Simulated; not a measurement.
# Zn3RuRh: one candidate structure, part 2 of 2

Where does Zn3RuRh go from the start given, cubic perovskite type (Pm-3m, No. 221)?

DFT PBE, scalar-relativistic, plane waves, PAW. The steps go on from the part before.

**4. Relaxing cell and atoms**

Contents of input.yaml:

```yaml
crystal:
  lattice:
    - [4.5870001809, 0.0, 0.0]
    - [0.0, 4.5870001809, 0.0]
    - [0.0, 0.0, 4.5870001809]
  atoms:
    - { symbol: Zn, position: [0.0, 0.5, 0.5] }
    - { symbol: Zn, position: [0.5, 0.0, 0.5] }
    - { symbol: Zn, position: [0.5, 0.5, 0.0] }
    - { symbol: Ru, position: [0.0, 0.0, 0.0] }
    - { symbol: Rh, position: [0.5, 0.5, 0.5] }
basis:
  ecutwfc: 420
kpoints:
  mp_grid: { grid: [8, 8, 8] }
hamiltonian:
  xc: pbe
scf:
  occupations: { method: gaussian, width: 0.1 }
output:
  forces: true
  stress: true
  eigenvalues: true
relax:
  adjacent_minimum: "off"
  f_tol: 0.01
  max_steps: 80
  cell: { stress_tol: 0.05 }
```

Launch:

```
dft run input.yaml --threads 1 --pin off --max-ram 2560MiB --backend cpu --events-out ev --progress --plain --runs-dir out
```

What it wrote (excerpt; [...] marks lines left out):

```text
Warning: RAYON_NUM_THREADS=1 ignored (pool sized by the plan → 1); use --threads N
[...]
Pseudopotentials: kind: paw
Pseudopotential: Zn, paw, valence charge 12, recommended cutoff 420 eV (normal), Zn.paw
Pseudopotential: Ru, paw, valence charge 16, recommended cutoff 420 eV (normal), Ru.paw
Pseudopotential: Rh, paw, valence charge 17, recommended cutoff 420 eV (normal), Rh.paw
Functional definition: PBE
[...]
Crystal: 5 atoms, lattice volume = 96.513 Å³
Basis set: ecut = 420 eV, 1863 PW (Γ), exchange–correlation on 64×64×64 points (8 copies of the dense FFT grid, shifted against one another)
Bands: 42, of which v1, the nominal top of the filled ones, is band 35 counted from 1 (34 counted from 0)
Symmetry: 48 space group operations
Space group: Pm-3m (ITA 221), of the structure as read, at distance tolerance 4.6e-5 Å
k-points: 35 of 512
[...]
  atom   3  Zn     0.00000000     0.00000000     0.00000000
  atom   4  Ru    -0.00000000     0.00000000    -0.00000000
  atom   5  Rh     0.00000000     0.00000000     0.00000000
[...]
--- Stress (GPa, compression-positive) ---
       -0.032533       0.000000       0.000000
        0.000000      -0.032533       0.000000
        0.000000       0.000000      -0.032533
  P = ⅓ Tr σ = -0.0325 GPa (-0.325 kbar)
--- Band table (eV; the first three rows and the last of 35) ---
[...]
--- Relaxed structure (1 steps of the walk, 1 accepted, 1 SCFs on fresh bases) ---
  F+E_penalty+E_count = -22234.26718406 eV   max|allowed force component| = 2.588e-28 eV/Å   (the final SCF, on the basis selected at the relaxed cell)
  cell:  # Å, volume = 96.5131 Å³
    - [4.5870001809, 0.0, 0.0]
    - [0.0, 4.5870001809, 0.0]
    - [0.0, 0.0, 4.5870001809]
  atoms:
    - { symbol: Zn, position: [0.0, 0.5, 0.5] }
    - { symbol: Zn, position: [0.5, 0.0, 0.5] }
    - { symbol: Zn, position: [0.5, 0.5, 0.0] }
    - { symbol: Ru, position: [0.0, 0.0, 0.0] }
    - { symbol: Rh, position: [0.5, 0.5, 0.5] }
```

It took 21 s on 1 thread of Arm Neoverse V1, shared host; peak memory 0.44 GiB.

Step by step:

| step | E - E(step 1) (eV/cell) | largest force component (eV/Å) | pressure (GPa) | volume (Å³) |
| --- | --- | --- | --- | --- |
| 1 | 0.0000 | 0.0000 | -0.03 | 96.51 |
| 2 | 0.0000 | 0.0000 | -0.03 | 96.51 |

Step 1 is the start. Step 2 repeats the geometry before it on a plane-wave basis chosen anew for that cell, so its energy need not be comparable with the rows above.

|  | before | after | change |
| --- | --- | --- | --- |
| a (Å) | 4.587 | 4.587 | 0.0 % |
| b (Å) | 4.587 | 4.587 | 0.0 % |
| c (Å) | 4.587 | 4.587 | 0.0 % |
| volume (Å³/atom) | 19.30 | 19.30 | 0.0 % |
| shortest distance (Å) | 2.294 | 2.294 | 0.0 % |
| space group (0.01 Å) | Pm-3m | Pm-3m | same |

Forces and stress were held to the start's 48 operations: a distortion of lower symmetry was not tested.

**5. Changed: hubbard.sites [{species: Rh, l: d, u_eff: 8.0}], hubbard.double_counting fll, mixing.algorithm anderson, mixing.beta 0.7**

Changes to input.yaml since step 4:

```diff
@@ -17,8 +17,10 @@
   xc: pbe
+  hubbard: { sites: [{ species: Rh, l: d, u_eff: 8.0 }], double_counting: fll }
 scf:
   occupations: { method: gaussian, width: 0.1 }
+  mixing: { algorithm: anderson, beta: 0.7 }
 output:
   forces: true
+  eigenvalues: true
   stress: true
-  eigenvalues: true
 relax:
```

Launch:

```
dft run input.yaml --threads 1 --pin off --max-ram 2560MiB --backend cpu --events-out ev --progress --plain --runs-dir out
```

What it wrote:

```text
Warning: RAYON_NUM_THREADS=1 ignored (pool sized by the plan → 1); use --threads N
Zn: projections on atomic orbitals take those of the free atom [Ar] 3d10 4s2, of charge +0.00 (hamiltonian.pseudopotentials.projection_atoms); the dataset's partial waves leave at most 6.8e-7 of an orbital's norm unspanned inside its sphere
Ru: projections on atomic orbitals take those of the free atom [Ar 3d10] 4s2 4p6 4d7 5s1, of charge +0.00 (hamiltonian.pseudopotentials.projection_atoms); the dataset's partial waves leave at most 8.1e-6 of an orbital's norm unspanned inside its sphere
Rh: projections on atomic orbitals take those of the free atom [Ar 3d10] 4s2 4p6 4d8 5s1, of charge +0.00 (hamiltonian.pseudopotentials.projection_atoms); the dataset's partial waves leave at most 8.9e-6 of an orbital's norm unspanned inside its sphere
Engine: dft, aarch64-unknown-linux-gnu
Pseudopotentials: kind: paw
Pseudopotential: Zn, paw, valence charge 12, recommended cutoff 420 eV (normal), Zn.paw
Pseudopotential: Ru, paw, valence charge 16, recommended cutoff 420 eV (normal), Ru.paw
Pseudopotential: Rh, paw, valence charge 17, recommended cutoff 420 eV (normal), Rh.paw
Functional definition: PBE
  parameter kappa = 0.804
  parameter beta = 0.06672455060314922
  exchange = pbe_x(kappa = kappa, mu = beta*pi^2/3)
  correlation = pbe_c(beta = beta)
Crystal: 5 atoms, lattice volume = 96.513 Å³
Basis set: ecut = 420 eV, 1863 PW (Γ), exchange–correlation on 64×64×64 points (8 copies of the dense FFT grid, shifted against one another)
Bands: 42, of which v1, the nominal top of the filled ones, is band 35 counted from 1 (34 counted from 0)
Symmetry: 48 space group operations
Space group: Pm-3m (ITA 221), of the structure as read, at distance tolerance 4.6e-5 Å
k-points: 35 of 512
Non-local potential: Zn, projectors of the file, l = 0: 2, l = 1: 2, l = 2: 3, l = 3: 1
Non-local potential: Ru, projectors of the file, l = 0: 3, l = 1: 2, l = 2: 2, l = 3: 1
Non-local potential: Rh, projectors of the file, l = 0: 3, l = 1: 2, l = 2: 2, l = 3: 1
PAW form: soft (Blöchl's): semilocal exchange-correlation on the pseudo side does not see the compensation charge
PAW one-centre angular grid: Zn, 590 points (default); XC on 64 Gauss nodes
PAW one-centre angular grid: Ru, 590 points (default); XC on 64 Gauss nodes
PAW one-centre angular grid: Rh, 590 points (default); XC on 64 Gauss nodes
Initial density: superposition of atomic densities (chi_scale 0.1, normalization cell, long waves of neutral atoms under a Hubbard term (reshape's long-wave potential 0.00 eV rms, cloud 2.68 Å wide))
Initial wavefunctions: pseudopotential atomic-orbital guess
Functional: x = pbe(κ = 0.804, μ = 0.2195149727645171), c = pbe(β = 0.06672455060314922)
SCF iter   1: F=—  HF=-22233.597452 eV  |F-HF|=—  |Δ(HF+E_count)|=         —  Δρ=1.18e-1  dr2=3.18e1  ethr=3.10e-3  ⟨swp⟩=6.7  Hψ=5487  notcnv=0  defer=1
preconditioner: auto → Kerker (q_TF=auto, 2.580 Å⁻¹)  [metal: Δε(μ)=0.001 eV  Ē_g=8.988 eV  σ=0.100 eV  W_gap=0.01  n_scr=26 (ndim 8)  ℏωp=27.5 eV  f_vac=0.000  D(μ)=7.20/eV (n_scr^D=80)]
SCF iter   2: F=—  HF=-22235.900167 eV  |F-HF|=—  |Δ(HF+E_count)|=    2.30e0  Δρ=1.54e-1  dr2=4.20e1  ethr=3.10e-3  ⟨swp⟩=3.3  Hψ=3560  notcnv=0  defer=46  κ⁻¹=1.0e0(r=1)
SCF iter   3: F=—  HF=-22231.537196 eV  |F-HF|=—  |Δ(HF+E_count)|=    4.36e0  Δρ=1.45e-2  dr2=3.24e-1  ethr=3.10e-3  ⟨swp⟩=3.0  Hψ=3291  notcnv=0  defer=68  κ⁻¹=1.5e-2(r=2)
SCF iter   4: F=—  HF=-22231.532827 eV  |F-HF|=—  |Δ(HF+E_count)|=   4.37e-3  Δρ=6.23e-3  dr2=7.95e-2  ethr=4.70e-4  ⟨swp⟩=2.9  Hψ=2654  notcnv=0  defer=60  κ⁻¹=1.8e-3(r=3)
SCF iter   5: F=—  HF=-22231.521325 eV  |F-HF|=—  |Δ(HF+E_count)|=   1.15e-2  Δρ=3.87e-3  dr2=1.35e-2  ethr=1.15e-4  ⟨swp⟩=2.0  Hψ=2813  notcnv=0  defer=59  κ⁻¹=2.3e-4(r=4)
SCF iter   6: F=—  HF=-22231.517789 eV  |F-HF|=—  |Δ(HF+E_count)|=   3.54e-3  Δρ=2.69e-3  dr2=4.78e-3  ethr=1.96e-5  ⟨swp⟩=2.0  Hψ=2373  notcnv=0  defer=59  κ⁻¹=8.7e-5(r=5)
SCF iter   7: F=—  HF=-22231.515884 eV  |F-HF|=—  |Δ(HF+E_count)|=   1.91e-3  Δρ=4.76e-4  dr2=2.15e-4  ethr=6.93e-6  ⟨swp⟩=2.0  Hψ=2199  notcnv=0  defer=59  κ⁻¹=1.8e-6(r=6)
SCF iter   8: F=—  HF=-22231.515924 eV  |F-HF|=—  |Δ(HF+E_count)|=   4.04e-5  Δρ=3.51e-4  dr2=1.13e-4  ethr=3.12e-7  ⟨swp⟩=1.9  Hψ=1970  notcnv=0  defer=59  κ⁻¹=3.1e-7(r=7)
SCF iter   9: F=—  HF=-22231.515904 eV  |F-HF|=—  |Δ(HF+E_count)|=   2.00e-5  Δρ=6.76e-5  dr2=4.41e-6  ethr=1.64e-7  ⟨swp⟩=2.0  Hψ=1941  notcnv=0  defer=59  κ⁻¹=2.0e-8(r=7)
SCF iter  10: F=—  HF=-22231.515904 eV  |F-HF|=—  |Δ(HF+E_count)|=   3.88e-7  Δρ=7.22e-5  dr2=2.57e-6  ethr=6.40e-9  ⟨swp⟩=2.0  Hψ=2623  notcnv=0  defer=59  κ⁻¹=3.1e-6(r=7)
SCF iter  11: F=—  HF=-22231.515904 eV  |F-HF|=—  |Δ(HF+E_count)|=   1.51e-7  Δρ=4.04e-5  dr2=1.05e-6  ethr=3.72e-9  ⟨swp⟩=1.1  Hψ=1414  notcnv=0  defer=59  κ⁻¹=6.3e-6(r=7)
SCF iter  12: F=-22231.515903 eV  HF=-22231.515904 eV  |F-HF|=1.44e-7  |Δ(HF+E_count)|=   3.91e-7  Δρ=1.09e-5  dr2=9.06e-8  ethr=1.45e-10  ⟨swp⟩=8.6  Hψ=7051  notcnv=0
SCF 1 converged in 12 iterations: F = -22231.515903 eV  dr2 = 9.06e-8
relax step   1: F+E_penalty+E_count = -22231.51590339 eV  Δ(F+E_penalty+E_count) = +0.000e0 eV  max|allowed force component| = 7.928e-29 eV/Å  Δτ_max = 0.0000 Å  P = -1.891 GPa  Ω = 96.513 Å³  (12 SCF iters, dr2 threshold 1.00e-7 eV, accepted)
Crystal: 5 atoms, lattice volume = 94.820 Å³
Initial density: handed on by an earlier stage of this run
Initial wavefunctions: those handed on with the density
iter 1 solved again at ethr=2.00e-5 eV; its pass at ethr=3.10e-3 eV (dr2=1.38e-2 eV) is discarded
SCF iter   1: F=—  HF=-22231.530417 eV  |F-HF|=—  |Δ(HF+E_count)|=         —  Δρ=2.42e-3  dr2=1.26e-2  ethr=2.00e-5  ⟨swp⟩=1.1  Hψ=6355  notcnv=0
preconditioner: auto → Kerker (q_TF=auto, 2.588 Å⁻¹)  [metal: Δε(μ)=0.006 eV  Ē_g=8.476 eV  σ=0.100 eV  W_gap=0.04  n_scr=26 (ndim 8)  ℏωp=27.8 eV  f_vac=0.000  D(μ)=6.41/eV (n_scr^D=80)]
SCF iter   2: F=—  HF=-22231.531407 eV  |F-HF|=—  |Δ(HF+E_count)|=   9.89e-4  Δρ=3.61e-3  dr2=2.41e-2  ethr=1.83e-5  ⟨swp⟩=2.0  Hψ=1868  notcnv=0  κ⁻¹=1.0e0(r=1)
SCF iter   3: F=—  HF=-22231.529374 eV  |F-HF|=—  |Δ(HF+E_count)|=   2.03e-3  Δρ=1.71e-4  dr2=3.09e-5  ethr=1.83e-5  ⟨swp⟩=2.0  Hψ=1603  notcnv=0  κ⁻¹=4.1e-3(r=2)
SCF iter   4: F=—  HF=-22231.529369 eV  |F-HF|=—  |Δ(HF+E_count)|=   5.09e-6  Δρ=8.93e-5  dr2=8.29e-6  ethr=4.48e-8  ⟨swp⟩=2.0  Hψ=2523  notcnv=0  κ⁻¹=3.2e-4(r=3)
SCF iter   5: F=—  HF=-22231.529368 eV  |F-HF|=—  |Δ(HF+E_count)|=   3.37e-8  Δρ=7.64e-5  dr2=3.81e-6  ethr=1.20e-8  ⟨swp⟩=2.0  Hψ=2264  notcnv=0  κ⁻¹=1.1e-4(r=4)
SCF iter   6: F=-22231.529367 eV  HF=-22231.529367 eV  |F-HF|=1.43e-7  |Δ(HF+E_count)|=   1.42e-6  Δρ=1.75e-5  dr2=3.32e-7  ethr=7.25e-10  ⟨swp⟩=3.3  Hψ=6148  notcnv=0
SCF 2 converged in 6 iterations: F = -22231.529367 eV  dr2 = 3.32e-7
relax step   2: F+E_penalty+E_count = -22231.52936693 eV  Δ(F+E_penalty+E_count) = -1.346e-2 eV  max|allowed force component| = 3.179e-29 eV/Å  Δτ_max = 0.0000 Å  P = -0.451 GPa  Ω = 94.820 Å³  energy of the carried Pulay correction = +9.511e-4 eV  (6 SCF iters, dr2 threshold 5.00e-7 eV, accepted)
Crystal: 5 atoms, lattice volume = 94.303 Å³
Basis set: ecut = 420 eV, 1839 PW (Γ), exchange–correlation on 64×64×64 points (8 copies of the dense FFT grid, shifted against one another)
iter 1 solved again at ethr=1.77e-6 eV; its pass at ethr=3.10e-3 eV (dr2=1.22e-3 eV) is discarded
SCF iter   1: F=—  HF=-22231.530461 eV  |F-HF|=—  |Δ(HF+E_count)|=         —  Δρ=7.55e-4  dr2=1.23e-3  ethr=1.77e-6  ⟨swp⟩=2.3  Hψ=5996  notcnv=0
preconditioner: auto → Kerker (q_TF=auto, 2.590 Å⁻¹)  [metal: Δε(μ)=0.009 eV  Ē_g=8.499 eV  σ=0.100 eV  W_gap=0.05  n_scr=26 (ndim 8)  ℏωp=27.8 eV  f_vac=0.000  D(μ)=6.27/eV (n_scr^D=80)]
SCF iter   2: F=—  HF=-22231.530557 eV  |F-HF|=—  |Δ(HF+E_count)|=   9.61e-5  Δρ=1.12e-3  dr2=2.32e-3  ethr=1.77e-6  ⟨swp⟩=2.0  Hψ=2511  notcnv=0  κ⁻¹=1.0e0(r=1)
SCF iter   3: F=—  HF=-22231.530362 eV  |F-HF|=—  |Δ(HF+E_count)|=   1.95e-4  Δρ=5.53e-5  dr2=3.98e-6  ethr=1.77e-6  ⟨swp⟩=2.0  Hψ=1603  notcnv=0  κ⁻¹=3.9e-3(r=2)
SCF iter   4: F=—  HF=-22231.530364 eV  |F-HF|=—  |Δ(HF+E_count)|=   1.28e-6  Δρ=2.81e-5  dr2=9.18e-7  ethr=7.25e-10  ⟨swp⟩=5.5  Hψ=6329  notcnv=0  κ⁻¹=3.3e-4(r=3)
SCF iter   5: F=-22231.530363 eV  HF=-22231.530364 eV  |F-HF|=5.92e-7  |Δ(HF+E_count)|=   1.47e-8  Δρ=2.48e-5  dr2=3.67e-7  ethr=7.25e-10  ⟨swp⟩=5.3  Hψ=5836  notcnv=0
SCF 3 converged in 5 iterations: F = -22231.530363 eV  dr2 = 3.67e-7
relax step   3: F+E_penalty+E_count = -22231.53036299 eV  Δ(F+E_penalty+E_count) = -9.961e-4 eV  max|allowed force component| = 2.035e-29 eV/Å  Δτ_max = 0.0000 Å  P = +0.021 GPa  Ω = 94.303 Å³  energy of the carried Pulay correction = +1.245e-3 eV  (5 SCF iters, dr2 threshold 5.00e-7 eV, accepted)
Initial wavefunctions: pseudopotential atomic-orbital guess (no wavefunctions were taken with the density)
iter 1 solved again at ethr=2.80e-7 eV; its pass at ethr=3.10e-3 eV (dr2=1.94e-4 eV) is discarded
SCF iter   1: F=—  HF=-22231.529139 eV  |F-HF|=—  |Δ(HF+E_count)|=         —  Δρ=4.39e-5  dr2=3.25e-7  ethr=2.80e-7  ⟨swp⟩=3.0  Hψ=9310  notcnv=0
preconditioner: auto → Kerker (q_TF=auto, 2.590 Å⁻¹)  [metal: Δε(μ)=0.011 eV  Ē_g=8.498 eV  σ=0.100 eV  W_gap=0.06  n_scr=26 (ndim 8)  ℏωp=27.8 eV  f_vac=0.000  D(μ)=6.22/eV (n_scr^D=80)]
SCF iter   2: F=—  HF=-22231.529139 eV  |F-HF|=—  |Δ(HF+E_count)|=   4.27e-7  Δρ=8.60e-5  dr2=4.09e-6  ethr=4.71e-10  ⟨swp⟩=3.0  Hψ=3216  notcnv=0  κ⁻¹=1.0e0(r=1)
SCF iter   3: F=—  HF=-22231.529139 eV  |F-HF|=—  |Δ(HF+E_count)|=   3.81e-7  Δρ=7.57e-5  dr2=3.12e-6  ethr=4.71e-10  ⟨swp⟩=2.0  Hψ=1883  notcnv=0  κ⁻¹=1.8e-3(r=2)
SCF iter   4: F=—  HF=-22231.529138 eV  |F-HF|=—  |Δ(HF+E_count)|=   7.09e-7  Δρ=4.33e-5  dr2=1.28e-6  ethr=4.71e-10  ⟨swp⟩=2.0  Hψ=2256  notcnv=0  κ⁻¹=1.0e-3(r=3)
SCF iter   5: F=—  HF=-22231.529138 eV  |F-HF|=—  |Δ(HF+E_count)|=   3.39e-7  Δρ=9.21e-6  dr2=5.81e-8  ethr=4.71e-10  ⟨swp⟩=2.0  Hψ=2324  notcnv=0  κ⁻¹=5.7e-5(r=4)
SCF iter   6: F=—  HF=-22231.529138 eV  |F-HF|=—  |Δ(HF+E_count)|=   2.46e-8  Δρ=1.05e-6  dr2=1.15e-9  ethr=8.43e-11  ⟨swp⟩=2.0  Hψ=2193  notcnv=0  κ⁻¹=2.8e-5(r=5)
SCF iter   7: F=—  HF=-22231.529138 eV  |F-HF|=—  |Δ(HF+E_count)|=   2.34e-9  Δρ=2.55e-6  dr2=3.72e-9  ethr=1.67e-12  ⟨swp⟩=2.0  Hψ=2397  notcnv=0  κ⁻¹=3.9e-7(r=6)
SCF iter   8: F=—  HF=-22231.529138 eV  |F-HF|=—  |Δ(HF+E_count)|=   1.51e-9  Δρ=6.71e-7  dr2=2.42e-10  ethr=1.67e-12  ⟨swp⟩=2.0  Hψ=2321  notcnv=0  κ⁻¹=8.6e-8(r=7)
SCF iter   9: F=-22231.529138 eV  HF=-22231.529138 eV  |F-HF|=5.09e-11  |Δ(HF+E_count)|=  6.55e-11  Δρ=2.47e-7  dr2=3.30e-11  ethr=1.00e-12  ⟨swp⟩=3.0  Hψ=5108  notcnv=0
SCF 4 converged in 9 iterations: F = -22231.529138 eV  dr2 = 3.30e-11
relax step   4: F+E_penalty+E_count = -22231.52913800 eV  Δ(F+E_penalty+E_count) = +1.225e-3 eV  max|allowed force component| = 1.946e-29 eV/Å  Δτ_max = 0.0000 Å  P = +0.022 GPa  Ω = 94.303 Å³  stress off target by 2.18e-2 GPa  SCF on the basis re-selected at this cell (its energy is not comparable with the rows above)  (9 SCF iters)
basis re-selected at this cell: Δ(F+E_penalty+E_count) = +1.225e-3 eV, ΔP = +0.001 GPa vs the last step (what re-selecting the basis moved, of the pressure what is left beyond the Pulay correction that the steps carried, after the strain that the cell walked since its last selection, with what the two solves' SCF thresholds leave and, on support functions, any second-order correction that the steps lacked; it is no measure of the basis error at this ecutwfc). This SCF's stress stands 2.18e-2 GPa from its target on what of the cell is left free (relax.cell.stress_tol is 5.00e-2 GPa) and its largest allowed force component is 1.95e-29 eV/Å (relax.f_tol is 1.00e-2 eV/Å): within both
SCF converged after 9 iterations
Stability not checked: this state was not tested for a lower state beside it, because the mixer in use, unlike msr1, does not test its closes by its own steps (another_mixer; see scf.mixing.algorithm and scf.lower_state_search)
Free energy (F): -22231.529138 eV
Harris-Foulkes:  -22231.529138 eV  (|F-HF|=5.09e-11)
Internal energy: -22231.498019 eV  (E = F + TS)
E sigma→0 (E₀):  -22231.513579 eV
Entropy (-TS):   -0.031119 eV (-6.224 meV/atom)
Fermi energy:    10.160971 eV
--- Per-component energies (eV) ---
  E_band       = -356.949714
  E_kinetic    = 1490.988222
  E_local      = -9597.355390  (includes V_loc(G=0)·N_el)
  E_nonlocal   = 2553.325537
  E_hartree    = 3793.824233
  E_xc         = -820.094667
  E_vxc        = -667.921140  (∫ρ·V_xc dr)
  E_hubbard    = 2.266021  (on-site DFT+U / exact-exchange correction)
  E_vhub       = -33.035163  (the Hubbard potential's part of the band-sum identity)
  E_paw        = -12536.309617  (= ΣΔE_a)
  E_vpaw       = -1690.600396  (= ΣTr[D̂ρ^β])
  E_aug_tail   = -0.000289  (compensation charges beyond the density's cutoff)
  E_ewald      = -7118.142068
  E_smearing   = -0.031119  (= −TS)
  E_closure    = -0.000000  (closes the sum)
  Σ components = -22231.529138   (vs F -22231.529138, Δ=0.00e0)
--- Forces (eV/Å), atoms counted from 1 ---
  atom   1  Zn     0.00000000    -0.00000000     0.00000000
  atom   2  Zn    -0.00000000    -0.00000000     0.00000000
  atom   3  Zn    -0.00000000    -0.00000000     0.00000000
  atom   4  Ru     0.00000000    -0.00000000    -0.00000000
  atom   5  Rh     0.00000000    -0.00000000    -0.00000000
  max |Σ_I F_I| component: 2.17e-29 eV/Å
--- Stress (GPa, compression-positive) ---
        0.021823      -0.000000      -0.000000
       -0.000000       0.021823      -0.000000
       -0.000000       0.000000       0.021823
  P = ⅓ Tr σ = 0.0218 GPa (0.218 kbar)
--- Band table (eV; the first three rows and the last of 35) ---
  k-point 0: bands = ["-65.2992", "-61.2600", "-33.4192", "-33.4192", "-33.4192", "-31.2868", "-31.2868", "-31.2868", "2.5660", "2.5660", "2.8642", "2.9171", "2.9171", "2.9171", "3.7203", "3.8220", "3.8220", "4.0154", "4.0154", "4.0154", "4.1849", "4.1849", "4.1849", "4.2124", "6.2563", "6.2563", "7.3831", "7.3831", "7.3831", "9.6303", "9.6303", "9.9582", "9.9582", "9.9582", "10.7151", "10.7151", "10.7151", "13.7553", "14.9208", "14.9208", "16.7086", "16.7086"]
  k-point 1: bands = ["-65.2991", "-61.2600", "-33.4204", "-33.4193", "-33.4193", "-31.2869", "-31.2868", "-31.2868", "2.5703", "2.6421", "2.9233", "2.9586", "2.9586", "2.9689", "3.7654", "3.8297", "3.8386", "4.0114", "4.0174", "4.0174", "4.1601", "4.1601", "4.1849", "4.2034", "6.1885", "6.2763", "7.2478", "7.2478", "7.3829", "9.3825", "9.5727", "9.7318", "9.7318", "9.9504", "10.2240", "11.1492", "11.1492", "14.0229", "14.9130", "15.4832", "16.5333", "16.7429"]
  k-point 2: bands = ["-65.2991", "-61.2600", "-33.4232", "-33.4193", "-33.4193", "-31.2872", "-31.2869", "-31.2869", "2.5806", "2.7660", "2.9385", "3.0729", "3.0729", "3.3207", "3.8348", "3.8833", "3.9482", "4.0015", "4.0200", "4.0200", "4.0875", "4.0875", "4.1774", "4.1850", "6.0010", "6.3284", "6.9569", "6.9569", "7.3823", "8.3007", "9.4289", "9.4558", "9.4558", "9.9316", "10.0125", "11.9695", "11.9695", "14.0445", "14.8926", "16.1964", "16.3807", "16.3807"]
  k-point 34: bands = ["-65.2985", "-61.2599", "-33.4274", "-33.4274", "-33.4274", "-31.2881", "-31.2881", "-31.2881", "3.6691", "3.6691", "3.6691", "3.7474", "3.8743", "3.8743", "3.8743", "3.9029", "3.9029", "3.9029", "4.0808", "4.0808", "4.1820", "4.1820", "4.1820", "5.0212", "5.0212", "5.0212", "5.8018", "5.8018", "7.5657", "7.5657", "7.5657", "8.4768", "10.1007", "10.1007", "11.3131", "11.3131", "11.3131", "11.8906", "11.9054", "11.9054", "11.9054", "21.2466"]
Occupation matrices written to <dir>
--- Relaxed structure (3 steps of the walk, 3 accepted, 1 SCFs on fresh bases) ---
  F+E_penalty+E_count = -22231.52913800 eV   max|allowed force component| = 1.946e-29 eV/Å   (the final SCF, on the basis selected at the relaxed cell)
  cell:  # Å, volume = 94.3030 Å³
    - [4.551715735637922, -6.0987781572262474e-34, -7.7037197775489426e-34]
    - [-9.629649721936178e-35, 4.551715735637922, -3.209883240645393e-35]
    - [-7.0617431294198645e-34, -6.419766481290786e-35, 4.551715735637922]
  atoms:
    - { symbol: Zn, position: [1.9681265006126542e-36, 0.5, 0.5] }
    - { symbol: Zn, position: [0.5, 4.592295167829982e-37, 0.5] }
    - { symbol: Zn, position: [0.5, 0.5, 2.1868072214951386e-38] }
    - { symbol: Ru, position: [-1.3776885503881306e-35, -1.8369180672051768e-36, -6.3417409460925746e-37] }
    - { symbol: Rh, position: [0.5, 0.5, 0.5] }
```

Run time: 54 s. Hardware: 1 thread of Arm Neoverse V1, shared host; peak memory 0.52 GiB.

```tsv
run	ending	energy change	pressure (GPa)	gap (eV)	force (eV/Å)	cycles	time
step 4	converged	0	0.0	0.00	0.00	-	21 s
variant	converged	+547.6 meV/atom (Hubbard term changed: no physical gain or loss)	0.0	0.00	0.00	-	54 s
```

Changing the Hubbard U, double counting of the Hubbard term and mixing moves the energy by +547.6 meV/atom, and the final volume goes from 96.51 to 94.30 Å³. Mixing only sets the path, so the shift comes from the other change. The U term adds an energy of its own, so the shift says nothing about which run is better. Cost: 54 s against 21 s.

**6. Results**

The summary covers parts 1 to 2. Changes of volume or cell count from the first structure of part 1.

Formation energies count from the elements, computed with the same settings in runs not shown here.

```
                          quantity                                                                      value
                              cell  a = 4.587 Å, b = 4.587 Å, c = 4.587 Å, α = 90.00°, β = 90.00°, γ = 90.00°
                       space group                                                            Pm-3m (No. 221)
                            volume                                                              19.30 Å³/atom
                   gap on the mesh                                                               none (metal)
formation energy from the elements                                                             +0.884 eV/atom
```

**Reading.** The space group stayed Pm-3m, and from the first guess the volume went from 12.90 to 19.30 Å³/atom. The formation energy of +0.88 eV/atom is positive, so the elements lie lower than this structure; another structure of the compound can lie lower.
